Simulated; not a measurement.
## C₃H₅BrO, SMILES CC(O)=CBr: a single point from an input written key by key

Program: the DFT code, driven from Python.

Input file `c3h5bro.yaml`:
```yaml
crystal:
  periodic: [false, false, false]
  atoms:
    - { symbol: C, position_ang: [-0.7204, -0.51, 1.0461] }
    - { symbol: C, position_ang: [0.1317, 0.1857, 0.0367] }
    - { symbol: O, position_ang: [0.8006, 1.2749, 0.5161] }
    - { symbol: C, position_ang: [0.3371, -0.2252, -1.2304] }
    - { symbol: Br, position_ang: [1.3703, 0.5296, -2.5198] }
    - { symbol: H, position_ang: [-1.5133, 0.2674, 1.3948] }
    - { symbol: H, position_ang: [-0.163, -0.8224, 1.8949] }
    - { symbol: H, position_ang: [-1.265, -1.3023, 0.5999] }
    - { symbol: H, position_ang: [1.3911, 1.6382, -0.152] }
    - { symbol: H, position_ang: [-0.286, -1.0872, -1.5834] }
basis:
  gaussian: { orbitals: def2-SVP }
hamiltonian:
  xc: { name: wB97M-V }
output:
  forces: true
```

The script, `deck_c3h5bro.py`:
```python
'''Run C3H5BrO from an input written out key by key.'''

import dft as az
import numpy as np


def main() -> None:
    session = az.Session.from_deck('c3h5bro.yaml')
    report = session.plan(threads=1).execute().report

    print(f'E = {report["free_energy_ev"]:.6f} eV = {report["free_energy_ev"] / 27.211386246:.7f} Ha')
    print('converged:', report['converged'], ' doubts:', report['published_state_doubts'] or 'none')
    symbols = ['C', 'C', 'O', 'C', 'Br', 'H', 'H', 'H', 'H', 'H']

    forces = np.array(report['forces_ev_ang'])
    print('largest force', round(float(np.linalg.norm(forces, axis=1).max()), 4), 'eV/A, rms', round(float(np.sqrt((forces ** 2).mean())), 4))
    charges = report['charge_distribution']
    print('dipole moment', round(4.803205 * float(np.linalg.norm(charges['dipole_moment_e_ang'])), 3), 'D')
    print('Mulliken:', [(s, round(q, 3)) for s, q in zip(symbols, charges['mulliken_charges_e'])])


if __name__ == '__main__':
    main()
```

`python deck_c3h5bro.py` gives:
```text
E = -75266.686888 eV = -2765.9997256 Ha
converged: True  doubts: none
largest force 3.5235 eV/A, rms 1.1513
dipole moment 0.922 D
Mulliken: [('C', 0.124), ('C', -0.002), ('O', -0.225), ('C', -0.14), ('Br', -0.064), ('H', 0.047), ('H', 0.038), ('H', 0.007), ('H', 0.175), ('H', 0.039)]
```

Notes:
- Total energies depend on the basis set; only differences at equal settings carry meaning.
- The geometry is a force-field or estimated start, not a minimum of this method, and the basis set is short of its limit.
- It ran for 22 s on 1 thread of Arm Neoverse V1, on a shared host, peak memory 0.4 GiB.
